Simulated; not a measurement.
# NaIn2: one candidate structure, part 2 of 3

Where does NaIn2 go from the start given, anatase type (I4_1/amd, No. 141)?

DFT PBE, scalar-relativistic, plane waves, PAW.

## (3) Rough relaxation on the coarse mesh

File input.yaml:

```yaml
crystal:
  lattice:
    - [-2.6608604286, 2.6608604286, 6.6883556452]
    - [2.6608604286, -2.6608604286, 6.6883556452]
    - [2.6608604286, 2.6608604286, -6.6883556452]
  atoms:
    - { symbol: Na, position: [0.0, 0.0, 0.0] }
    - { symbol: Na, position: [0.75, 0.25, 0.5] }
    - { symbol: In, position: [0.2066, 0.2066, 0.0] }
    - { symbol: In, position: [0.9566, 0.4566, 0.5] }
    - { symbol: In, position: [0.5434, 0.0434, 0.5] }
    - { symbol: In, position: [0.7934, 0.7934, 0.0] }
basis:
  ecutwfc: 420
kpoints:
  mp_grid: { grid: [4, 4, 4] }
hamiltonian:
  xc: pbe
scf:
  occupations: { method: gaussian, width: 0.1 }
  lower_state_search: "off"
output:
  forces: true
  stress: true
  eigenvalues: true
relax:
  adjacent_minimum: "off"
  f_tol: 0.04
  max_steps: 70
  cell: { stress_tol: 0.4 }
```

On the command line:

```sh
$ dft run input.yaml --threads 1 --pin off --max-ram 2560MiB --backend cpu --events-out ev --progress --plain --runs-dir out
```

Log:

```text
Warning: RAYON_NUM_THREADS=1 ignored (pool sized by the plan → 1); use --threads N
basis.fft_grid_basis auto: the FFT boxes are laid along the combinations [[1, 0, 1], [0, 1, 1], [0, 0, 1]] of the cell's own vectors, 5.322, 5.322 and 7.674 Å long. The dense box has 36×36×54 points. Along the cell's own vectors, as sized, it would have 54×54×54, 2.25 times as many. Of the 16 symmetry operations that the crystal satisfies within crystal.symmetry.tolerance (time reversal apart; of a slab, those that keep its plane) the dense box along the cell's own vectors carries 16, and the one as laid loses 12 of those. basis.fft_grid_basis: typed keeps the cell's own vectors: state it where this run's energies or levels are differenced outside the engine with another run's, or held beside a run that keeps those vectors.
Engine: dft, x86_64-unknown-linux-gnu
Pseudopotentials: kind: paw
Pseudopotential: Na, paw, valence charge 9, recommended cutoff 420 eV (normal), Na.paw
Pseudopotential: In, paw, valence charge 13, recommended cutoff 420 eV (normal), In.paw
Functional definition: PBE
  parameter kappa = 0.804
  parameter beta = 0.06672455060314922
  exchange = pbe_x(kappa = kappa, mu = beta*pi^2/3)
  correlation = pbe_c(beta = beta)
Crystal: 6 atoms, lattice volume = 189.419 Å³
Basis set: ecut = 420 eV, 3663 PW (Γ), FFT grids on a1+a3, a2+a3, a3, exchange–correlation on 72×72×108 points (8 copies of the dense FFT grid, shifted against one another)
Bands: 42, of which v1, the nominal top of the filled ones, is band 35 counted from 1 (34 counted from 0)
Symmetry: 16 space group operations
Space group: I41/amd (ITA 141), of the structure as read, at distance tolerance 5.7e-5 Å
k-points: 13 of 64
Non-local potential: Na, projectors of the file, l = 0: 3, l = 1: 2, l = 2: 1
Non-local potential: In, projectors of the file, l = 0: 2, l = 1: 2, l = 2: 2, l = 3: 2
PAW form: soft (Blöchl's): semilocal exchange-correlation on the pseudo side does not see the compensation charge
PAW one-centre angular grid: Na, 110 points (default); XC on 64 Gauss nodes
PAW one-centre angular grid: In, 590 points (default); XC on 64 Gauss nodes
Initial density: superposition of atomic densities (neutral atoms: chi_scale 0, normalization atom), corrected by the library's trained network
Initial wavefunctions: pseudopotential atomic-orbital guess
Functional: x = pbe(κ = 0.804, μ = 0.2195149727645171), c = pbe(β = 0.06672455060314922)
SCF iter   1: F=—  HF=-25360.365047 eV  |F-HF|=—  |Δ(HF+E_count)|=         —  Δρ=1.96e-3  dr2=1.43e-2  ethr=1.77e-3  ⟨swp⟩=7.2  Hψ=2267  notcnv=0
preconditioner: auto → LDOS  [insulator: Δε(μ)=0.169 eV  Ē_g=13.790 eV  σ=0.100 eV  W_gap=0.56  n_scr=32 (ndim 8)  ℏωp=19.8 eV  f_vac=0.036  D(μ)=0.96/eV (n_scr^D=2)  ε∞_Penn≈3.1  β→1.0]
SCF iter   2: F=—  HF=-25360.362825 eV  |F-HF|=—  |Δ(HF+E_count)|=   2.22e-3  Δρ=9.60e-4  dr2=3.03e-3  ethr=2.05e-5  ⟨swp⟩=2.0  Hψ=1084  notcnv=0
SCF iter   3: F=—  HF=-25360.361788 eV  |F-HF|=—  |Δ(HF+E_count)|=   1.04e-3  Δρ=3.62e-4  dr2=3.28e-4  ethr=4.32e-6  ⟨swp⟩=2.0  Hψ=978  notcnv=0
SCF iter   4: F=—  HF=-25360.361678 eV  |F-HF|=—  |Δ(HF+E_count)|=   1.10e-4  Δρ=5.51e-5  dr2=5.59e-6  ethr=4.69e-7  ⟨swp⟩=2.0  Hψ=874  notcnv=0
SCF iter   5: F=—  HF=-25360.361775 eV  |F-HF|=—  |Δ(HF+E_count)|=   9.70e-5  Δρ=1.72e-5  dr2=6.30e-7  ethr=7.99e-9  ⟨swp⟩=2.0  Hψ=981  notcnv=0
SCF iter   6: F=-25360.361776 eV  HF=-25360.361776 eV  |F-HF|=1.14e-8  |Δ(HF+E_count)|=   1.00e-7  Δρ=2.76e-6  dr2=1.60e-8  ethr=1.43e-10  ⟨swp⟩=9.5  Hψ=2512  notcnv=0
SCF 1 converged in 6 iterations: F = -25360.361776 eV  dr2 = 1.60e-8
relax step   1: F+E_penalty+E_count = -25360.36177554 eV  Δ(F+E_penalty+E_count) = +0.000e0 eV  max|allowed force component| = 3.152e-1 eV/Å  Δτ_max = 0.0000 Å  P = +5.849 GPa  Ω = 189.419 Å³  (6 SCF iters, dr2 threshold 1.00e-7 eV, accepted)
Crystal: 6 atoms, lattice volume = 215.702 Å³
Basis set: ecut = 420 eV, 4239 PW (Γ), FFT grids on a1+a3, a2+a3, a3, exchange–correlation on 72×72×108 points (8 copies of the dense FFT grid, shifted against one another)
Initial density: handed on by an earlier stage of this run
Initial wavefunctions: those handed on with the density
iter 1 solved again at ethr=4.85e-5 eV; its pass at ethr=3.10e-3 eV (dr2=3.39e-2 eV) is discarded
SCF iter   1: F=—  HF=-25361.049950 eV  |F-HF|=—  |Δ(HF+E_count)|=         —  Δρ=2.99e-3  dr2=3.30e-2  ethr=4.85e-5  ⟨swp⟩=1.1  Hψ=3038  notcnv=0
preconditioner: auto → Resta (q_TF=auto, 2.262 Å⁻¹)  ε∞=2.9  [insulator: Δε(μ)=0.161 eV  Ē_g=13.594 eV  σ=0.100 eV  W_gap=0.54  n_scr=36 (ndim 8)  ℏωp=18.6 eV  f_vac=0.080  D(μ)=0.86/eV (n_scr^D=0)  ε∞_Penn≈2.9]
SCF iter   2: F=—  HF=-25361.041315 eV  |F-HF|=—  |Δ(HF+E_count)|=   8.64e-3  Δρ=1.48e-3  dr2=8.01e-3  ethr=4.72e-5  ⟨swp⟩=2.9  Hψ=1012  notcnv=0
SCF iter   3: F=—  HF=-25361.039809 eV  |F-HF|=—  |Δ(HF+E_count)|=   1.51e-3  Δρ=3.58e-4  dr2=4.76e-4  ethr=1.14e-5  ⟨swp⟩=2.0  Hψ=639  notcnv=0
SCF iter   4: F=—  HF=-25361.039998 eV  |F-HF|=—  |Δ(HF+E_count)|=   1.89e-4  Δρ=7.88e-5  dr2=1.70e-5  ethr=6.80e-7  ⟨swp⟩=3.0  Hψ=1002  notcnv=0
SCF iter   5: F=—  HF=-25361.040019 eV  |F-HF|=—  |Δ(HF+E_count)|=   2.07e-5  Δρ=2.29e-5  dr2=9.21e-7  ethr=2.43e-8  ⟨swp⟩=2.0  Hψ=1006  notcnv=0
SCF iter   6: F=-25361.040020 eV  HF=-25361.040019 eV  |F-HF|=1.53e-7  |Δ(HF+E_count)|=   5.41e-7  Δρ=6.90e-6  dr2=1.29e-7  ethr=8.57e-10  ⟨swp⟩=6.4  Hψ=1995  notcnv=0
SCF 2 converged in 6 iterations: F = -25361.040020 eV  dr2 = 1.29e-7
relax step   2: F+E_penalty+E_count = -25361.04001963 eV  Δ(F+E_penalty+E_count) = -6.782e-1 eV  max|allowed force component| = 1.103e-1 eV/Å  Δτ_max = 0.0529 Å  P = +2.209 GPa  Ω = 215.702 Å³  energy of the carried Pulay correction = -3.552e-3 eV  (6 SCF iters, dr2 threshold 6.00e-7 eV, accepted)
Crystal: 6 atoms, lattice volume = 235.196 Å³
Basis set: ecut = 420 eV, 4599 PW (Γ), FFT grids on a1+a3, a2+a3, a3, exchange–correlation on 72×72×108 points (8 copies of the dense FFT grid, shifted against one another)
iter 1 solved again at ethr=2.96e-5 eV; its pass at ethr=3.10e-3 eV (dr2=2.07e-2 eV) is discarded
SCF iter   1: F=—  HF=-25361.268287 eV  |F-HF|=—  |Δ(HF+E_count)|=         —  Δρ=2.48e-3  dr2=2.01e-2  ethr=2.96e-5  ⟨swp⟩=1.2  Hψ=3057  notcnv=0
preconditioner: auto → LDOS  [insulator: Δε(μ)=0.135 eV  Ē_g=13.413 eV  σ=0.100 eV  W_gap=0.58  n_scr=36 (ndim 8)  ℏωp=17.8 eV  f_vac=0.086  D(μ)=1.49/eV (n_scr^D=2)  ε∞_Penn≈2.8  β→1.0]
SCF iter   2: F=—  HF=-25361.264946 eV  |F-HF|=—  |Δ(HF+E_count)|=   3.34e-3  Δρ=1.40e-3  dr2=3.95e-3  ethr=2.87e-5  ⟨swp⟩=2.0  Hψ=1007  notcnv=0
SCF iter   3: F=—  HF=-25361.263409 eV  |F-HF|=—  |Δ(HF+E_count)|=   1.54e-3  Δρ=5.05e-4  dr2=5.92e-4  ethr=5.64e-6  ⟨swp⟩=2.0  Hψ=1003  notcnv=0
SCF iter   4: F=—  HF=-25361.263401 eV  |F-HF|=—  |Δ(HF+E_count)|=   8.37e-6  Δρ=1.13e-4  dr2=2.40e-5  ethr=8.46e-7  ⟨swp⟩=2.0  Hψ=893  notcnv=0
SCF iter   5: F=—  HF=-25361.263397 eV  |F-HF|=—  |Δ(HF+E_count)|=   3.56e-6  Δρ=2.94e-5  dr2=2.62e-6  ethr=3.43e-8  ⟨swp⟩=2.0  Hψ=1003  notcnv=0
SCF iter   6: F=-25361.263397 eV  HF=-25361.263397 eV  |F-HF|=2.66e-8  |Δ(HF+E_count)|=   2.33e-7  Δρ=4.55e-6  dr2=3.33e-8  ethr=8.57e-10  ⟨swp⟩=6.8  Hψ=2294  notcnv=0
SCF 3 converged in 6 iterations: F = -25361.263397 eV  dr2 = 3.33e-8
relax step   3: F+E_penalty+E_count = -25361.26339676 eV  Δ(F+E_penalty+E_count) = -2.234e-1 eV  max|allowed force component| = 9.994e-2 eV/Å  Δτ_max = 0.0776 Å  P = +0.485 GPa  Ω = 235.196 Å³  energy of the carried Pulay correction = -5.752e-3 eV  (6 SCF iters, dr2 threshold 6.00e-7 eV, accepted)
[... from here on, the SCF cycles and remarks between the steps are left out ...]
relax step   4: F+E_penalty+E_count = -25361.44831829 eV  Δ(F+E_penalty+E_count) = -1.849e-1 eV  max|allowed force component| = 2.165e-1 eV/Å  Δτ_max = 0.1954 Å  P = -0.112 GPa  Ω = 233.361 Å³  energy of the carried Pulay correction = -5.558e-3 eV  (6 SCF iters, dr2 threshold 6.00e-7 eV, accepted)
relax step   5: F+E_penalty+E_count = -25361.71198436 eV  Δ(F+E_penalty+E_count) = -2.637e-1 eV  max|allowed force component| = 2.880e-1 eV/Å  Δτ_max = 0.1905 Å  P = -0.817 GPa  Ω = 231.566 Å³  energy of the carried Pulay correction = -5.365e-3 eV  (6 SCF iters, dr2 threshold 6.00e-7 eV, accepted)
relax step   6: F+E_penalty+E_count = -25362.04548634 eV  Δ(F+E_penalty+E_count) = -3.335e-1 eV  max|allowed force component| = 3.673e-1 eV/Å  Δτ_max = 0.1917 Å  P = -1.117 GPa  Ω = 223.742 Å³  energy of the carried Pulay correction = -4.498e-3 eV  (7 SCF iters, dr2 threshold 6.00e-7 eV, accepted)
relax step   7: F+E_penalty+E_count = -25362.48453255 eV  Δ(F+E_penalty+E_count) = -4.390e-1 eV  max|allowed force component| = 4.358e-1 eV/Å  Δτ_max = 0.1939 Å  P = -1.127 GPa  Ω = 210.574 Å³  energy of the carried Pulay correction = -2.917e-3 eV  (7 SCF iters, dr2 threshold 6.00e-7 eV, accepted)
relax step   8: F+E_penalty+E_count = -25362.94013941 eV  Δ(F+E_penalty+E_count) = -4.556e-1 eV  max|allowed force component| = 4.928e-1 eV/Å  Δτ_max = 0.1929 Å  P = -0.755 GPa  Ω = 195.972 Å³  energy of the carried Pulay correction = -9.596e-4 eV  (7 SCF iters, dr2 threshold 6.00e-7 eV, accepted)
relax step   9: F+E_penalty+E_count = -25363.33358586 eV  Δ(F+E_penalty+E_count) = -3.934e-1 eV  max|allowed force component| = 5.716e-1 eV/Å  Δτ_max = 0.1919 Å  P = -0.286 GPa  Ω = 186.084 Å³  energy of the carried Pulay correction = +5.098e-4 eV  (7 SCF iters, dr2 threshold 6.00e-7 eV, accepted)
relax step  10: F+E_penalty+E_count = -25363.65550264 eV  Δ(F+E_penalty+E_count) = -3.219e-1 eV  max|allowed force component| = 4.105e-1 eV/Å  Δτ_max = 0.1949 Å  P = -0.043 GPa  Ω = 181.431 Å³  energy of the carried Pulay correction = +1.247e-3 eV  (5 SCF iters, dr2 threshold 6.00e-7 eV, accepted)
relax step  11: F+E_penalty+E_count = -25363.83808866 eV  Δ(F+E_penalty+E_count) = -1.826e-1 eV  max|allowed force component| = 1.404e-1 eV/Å  Δτ_max = 0.1980 Å  P = +0.277 GPa  Ω = 178.959 Å³  energy of the carried Pulay correction = +1.652e-3 eV  (5 SCF iters, dr2 threshold 6.00e-7 eV, accepted)
relax step  12: F+E_penalty+E_count = -25363.84935488 eV  Δ(F+E_penalty+E_count) = -1.127e-2 eV  max|allowed force component| = 4.150e-2 eV/Å  Δτ_max = 0.1163 Å  P = -0.452 GPa  Ω = 186.054 Å³  energy of the carried Pulay correction = +5.145e-4 eV  (6 SCF iters, dr2 threshold 6.00e-7 eV, accepted)
relax step  13: F+E_penalty+E_count = -25363.85701867 eV  Δ(F+E_penalty+E_count) = -7.664e-3 eV  max|allowed force component| = 2.061e-2 eV/Å  Δτ_max = 0.0243 Å  P = +0.108 GPa  Ω = 181.259 Å³  energy of the carried Pulay correction = +1.275e-3 eV  (4 SCF iters, dr2 threshold 6.00e-7 eV, accepted)
Basis set: ecut = 420 eV, 3473 PW (Γ), FFT grids on a1+a3, a2+a3, a3, exchange–correlation on 90×90×90 points (8 copies of the dense FFT grid, shifted against one another)
Initial wavefunctions: pseudopotential atomic-orbital guess (no wavefunctions were taken with the density)
iter 1 solved again at ethr=1.40e-7 eV; its pass at ethr=3.10e-3 eV (dr2=9.81e-5 eV) is discarded
SCF iter   1: F=—  HF=-25363.864127 eV  |F-HF|=—  |Δ(HF+E_count)|=         —  Δρ=5.03e-4  dr2=3.44e-5  ethr=1.40e-7  ⟨swp⟩=3.3  Hψ=3592  notcnv=0
preconditioner: auto → Resta (q_TF=auto, 2.328 Å⁻¹)  ε∞=3.2  [insulator: Δε(μ)=0.183 eV  Ē_g=13.769 eV  σ=0.100 eV  W_gap=0.55  n_scr=34 (ndim 8)  ℏωp=20.3 eV  f_vac=0.000  D(μ)=1.75/eV (n_scr^D=10)  ε∞_Penn≈3.2]
SCF iter   2: F=—  HF=-25363.867508 eV  |F-HF|=—  |Δ(HF+E_count)|=   3.38e-3  Δρ=2.43e-4  dr2=5.93e-6  ethr=4.91e-8  ⟨swp⟩=2.0  Hψ=1003  notcnv=0
SCF iter   3: F=—  HF=-25363.868615 eV  |F-HF|=—  |Δ(HF+E_count)|=   1.11e-3  Δρ=6.61e-5  dr2=7.06e-7  ethr=8.47e-9  ⟨swp⟩=2.0  Hψ=1005  notcnv=0
SCF iter   4: F=—  HF=-25363.868691 eV  |F-HF|=—  |Δ(HF+E_count)|=   7.63e-5  Δρ=3.96e-6  dr2=3.32e-8  ethr=1.01e-9  ⟨swp⟩=2.0  Hψ=1005  notcnv=0
SCF iter   5: F=-25363.868691 eV  HF=-25363.868691 eV  |F-HF|=5.46e-11  |Δ(HF+E_count)|=   1.09e-7  Δρ=7.72e-7  dr2=1.22e-9  ethr=5.49e-12  ⟨swp⟩=6.0  Hψ=2073  notcnv=0
SCF 14 converged in 5 iterations: F = -25363.868691 eV  dr2 = 1.22e-9
relax step  14: F+E_penalty+E_count = -25363.86869096 eV  Δ(F+E_penalty+E_count) = -1.167e-2 eV  max|allowed force component| = 2.061e-2 eV/Å  Δτ_max = 0.0000 Å  P = +0.266 GPa  Ω = 181.259 Å³  stress off target by 2.97e-1 GPa  SCF on the basis re-selected at this cell (its energy is not comparable with the rows above)  (5 SCF iters)
basis re-selected at this cell: Δ(F+E_penalty+E_count) = -1.167e-2 eV, ΔP = +0.158 GPa vs the last step (what re-selecting the basis moved, of the pressure what is left beyond the Pulay correction that the steps carried, after the strain that the cell walked since its last selection, with what the two solves' SCF thresholds leave and, on support functions, any second-order correction that the steps lacked; it is no measure of the basis error at this ecutwfc). The dense FFT grid was sized anew with the basis: this SCF ran on 45×45×45 points, the steps before it on 36×36×54, so part of this shift can come from that change (see relax.cell in the input reference). This SCF's stress stands 2.97e-1 GPa from its target on what of the cell is left free (relax.cell.stress_tol is 4.00e-1 GPa) and its largest allowed force component is 2.06e-2 eV/Å (relax.f_tol is 4.00e-2 eV/Å): within both
SCF converged after 5 iterations
Free energy (F): -25363.868691 eV
Harris-Foulkes:  -25363.868691 eV  (|F-HF|=5.46e-11)
Internal energy: -25363.859959 eV  (E = F + TS)
E sigma→0 (E₀):  -25363.864325 eV
Entropy (-TS):   -0.008732 eV (-1.455 meV/atom)
Fermi energy:    6.319133 eV
--- Per-component energies (eV) ---
  E_band       = -688.047575
  E_kinetic    = 1203.018364
  E_local      = -7655.586488  (includes V_loc(G=0)·N_el)
  E_nonlocal   = 1692.972063
  E_hartree    = 2919.942843
  E_xc         = -940.430608
  E_vxc        = -497.722871  (∫ρ·V_xc dr)
  E_paw        = -17131.643585  (= ΣΔE_a)
  E_vpaw       = -1270.614282  (= ΣTr[D̂ρ^β])
  E_aug_tail   = 0.000017  (compensation charges beyond the density's cutoff)
  E_ewald      = -5452.132564
  E_smearing   = -0.008732  (= −TS)
  E_closure    = -0.000000  (closes the sum)
  Σ components = -25363.868691   (vs F -25363.868691, Δ=0.00e0)
--- Forces (eV/Å), atoms counted from 1 ---
  atom   1  Na    -0.00000000    -0.00000000     0.00000000
  atom   2  Na     0.00000000     0.00000000    -0.00000000
  atom   3  In     0.00000000     0.00000000    -0.02060951
  atom   4  In     0.00000000     0.00000000    -0.02060951
  atom   5  In    -0.00000000     0.00000000     0.02060951
  atom   6  In    -0.00000000     0.00000000     0.02060951
  max |Σ_I F_I| component: 2.08e-17 eV/Å
--- Stress (GPa, compression-positive) ---
        0.296760       0.000000       0.000000
        0.000000       0.296760      -0.000000
        0.000000       0.000000       0.204848
  P = ⅓ Tr σ = 0.2661 GPa (2.661 kbar)
--- Band table (eV; the first three rows and the last of 13) ---
  k-point 0: bands = ["-46.2309", "-46.2303", "-18.1647", "-18.1647", "-18.1591", "-18.1591", "-18.1512", "-18.1427", "-8.4480", "-8.4331", "-8.3216", "-8.2987", "-8.2709", "-8.2637", "-8.2571", "-8.2571", "-8.1964", "-8.1964", "-8.1354", "-8.1276", "-8.1276", "-8.1188", "-8.1172", "-8.1172", "-8.0908", "-8.0886", "-8.0460", "-7.9469", "-1.4499", "2.2530", "3.4137", "3.8172", "5.1132", "5.1998", "5.1998", "5.8954", "5.8954", "6.3707", "7.2311", "8.0983", "8.0983", "10.4499"]
  k-point 1: bands = ["-46.2308", "-46.2304", "-18.1647", "-18.1641", "-18.1611", "-18.1602", "-18.1490", "-18.1433", "-8.4259", "-8.4160", "-8.3054", "-8.2855", "-8.2734", "-8.2578", "-8.2303", "-8.2289", "-8.2118", "-8.2016", "-8.1754", "-8.1585", "-8.1551", "-8.1315", "-8.1185", "-8.1151", "-8.1105", "-8.0824", "-8.0055", "-7.9621", "-0.9944", "2.0067", "2.1313", "2.5069", "4.6175", "5.0624", "6.3288", "6.6766", "6.9351", "7.4134", "8.3144", "8.4972", "8.6489", "10.6760"]
  k-point 2: bands = ["-46.2306", "-46.2306", "-18.1637", "-18.1637", "-18.1624", "-18.1624", "-18.1455", "-18.1455", "-8.3707", "-8.3707", "-8.3209", "-8.3209", "-8.2742", "-8.2742", "-8.2139", "-8.2139", "-8.2086", "-8.2086", "-8.1677", "-8.1677", "-8.1629", "-8.1629", "-8.1465", "-8.1465", "-8.0411", "-8.0411", "-8.0153", "-8.0153", "0.2899", "0.2899", "1.9075", "1.9075", "4.3298", "4.3298", "7.6672", "7.6672", "7.7255", "7.7255", "9.4242", "9.4242", "10.2575", "10.2575"]
  k-point 12: bands = ["-46.2306", "-46.2306", "-18.1659", "-18.1659", "-18.1579", "-18.1579", "-18.1470", "-18.1470", "-8.4377", "-8.4377", "-8.2923", "-8.2923", "-8.2881", "-8.2881", "-8.2743", "-8.2743", "-8.1791", "-8.1791", "-8.1397", "-8.1397", "-8.1226", "-8.1226", "-8.1194", "-8.1194", "-8.0899", "-8.0899", "-7.9852", "-7.9852", "-0.1318", "-0.1318", "3.0518", "3.0518", "4.0726", "4.0726", "7.6760", "7.6760", "8.0644", "8.0644", "9.0111", "9.0111", "9.9014", "9.9014"]
--- Relaxed structure (13 steps of the walk, 13 accepted, 1 SCFs on fresh bases) ---
  F+E_penalty+E_count = -25363.86869096 eV   max|allowed force component| = 2.061e-2 eV/Å   (the final SCF, on the basis selected at the relaxed cell)
  cell:  # Å, volume = 181.2594 Å³
    - [-3.009443217323835, 3.009443217323835, 5.003436030655992]
    - [3.009443217323835, -3.009443217323835, 5.003436030655992]
    - [3.009443217323835, 3.009443217323835, -5.003436030655992]
  atoms:
    - { symbol: Na, position: [2.0749177442102777e-18, 2.0749177442102773e-18, 1.8988844724722765e-34] }
    - { symbol: Na, position: [0.75, 0.24999999999999994, 0.49999999999999994] }
    - { symbol: In, position: [0.33905198533588193, 0.33905198533588193, 3.1939629798117378e-34] }
    - { symbol: In, position: [1.089051985335882, 0.589051985335882, 0.49999999999999994] }
    - { symbol: In, position: [0.41094801466411796, -0.089051985335882, 0.49999999999999994] }
    - { symbol: In, position: [0.6609480146641181, 0.6609480146641181, -5.487194464943528e-34] }
```

Run time: 65 s. Hardware: 1 thread of Intel Xeon at 2.60GHz (Ice Lake), shared host; peak memory 0.51 GiB.

The steps of the relaxation:

```csv
step,energy from step 1 (eV/cell),largest force component (eV/Å),pressure (GPa),volume (Å³)
1,0.0000,0.3152,5.85,189.42
2,-0.6782,0.1103,2.21,215.70
3,-0.9016,0.0999,0.48,235.20
4,-1.0865,0.2165,-0.11,233.36
5,-1.3502,0.2880,-0.82,231.57
6,-1.6837,0.3673,-1.12,223.74
7,-2.1228,0.4358,-1.13,210.57
8,-2.5784,0.4928,-0.76,195.97
9,-2.9718,0.5716,-0.29,186.08
10,-3.2937,0.4105,-0.04,181.43
11,-3.4763,0.1404,0.28,178.96
12,-3.4876,0.0415,-0.45,186.05
13,-3.4952,0.0206,0.11,181.26
14,-3.5069,0.0206,0.27,181.26
```

Step 1 is the start. Step 14 repeats the geometry before it on a plane-wave basis chosen anew for that cell, so its energy need not be comparable with the rows above.

Lengths and angles in the start's conventional setting:

|  | before | after | change |
| --- | --- | --- | --- |
| a (Å) | 5.322 | 6.019 | +13.1 % |
| b (Å) | 5.322 | 6.019 | +13.1 % |
| c (Å) | 13.377 | 10.007 | -25.2 % |
| volume (Å³/atom) | 31.57 | 30.21 | -4.3 % |
| shortest distance (Å) | 2.723 | 3.094 | +13.6 % |
| space group (0.01 Å) | I4_1/amd | I4_1/amd | same |

The run keeps the 16 symmetry operations of the start, so it could not have lowered the symmetry.

[end of part 2 of 3]
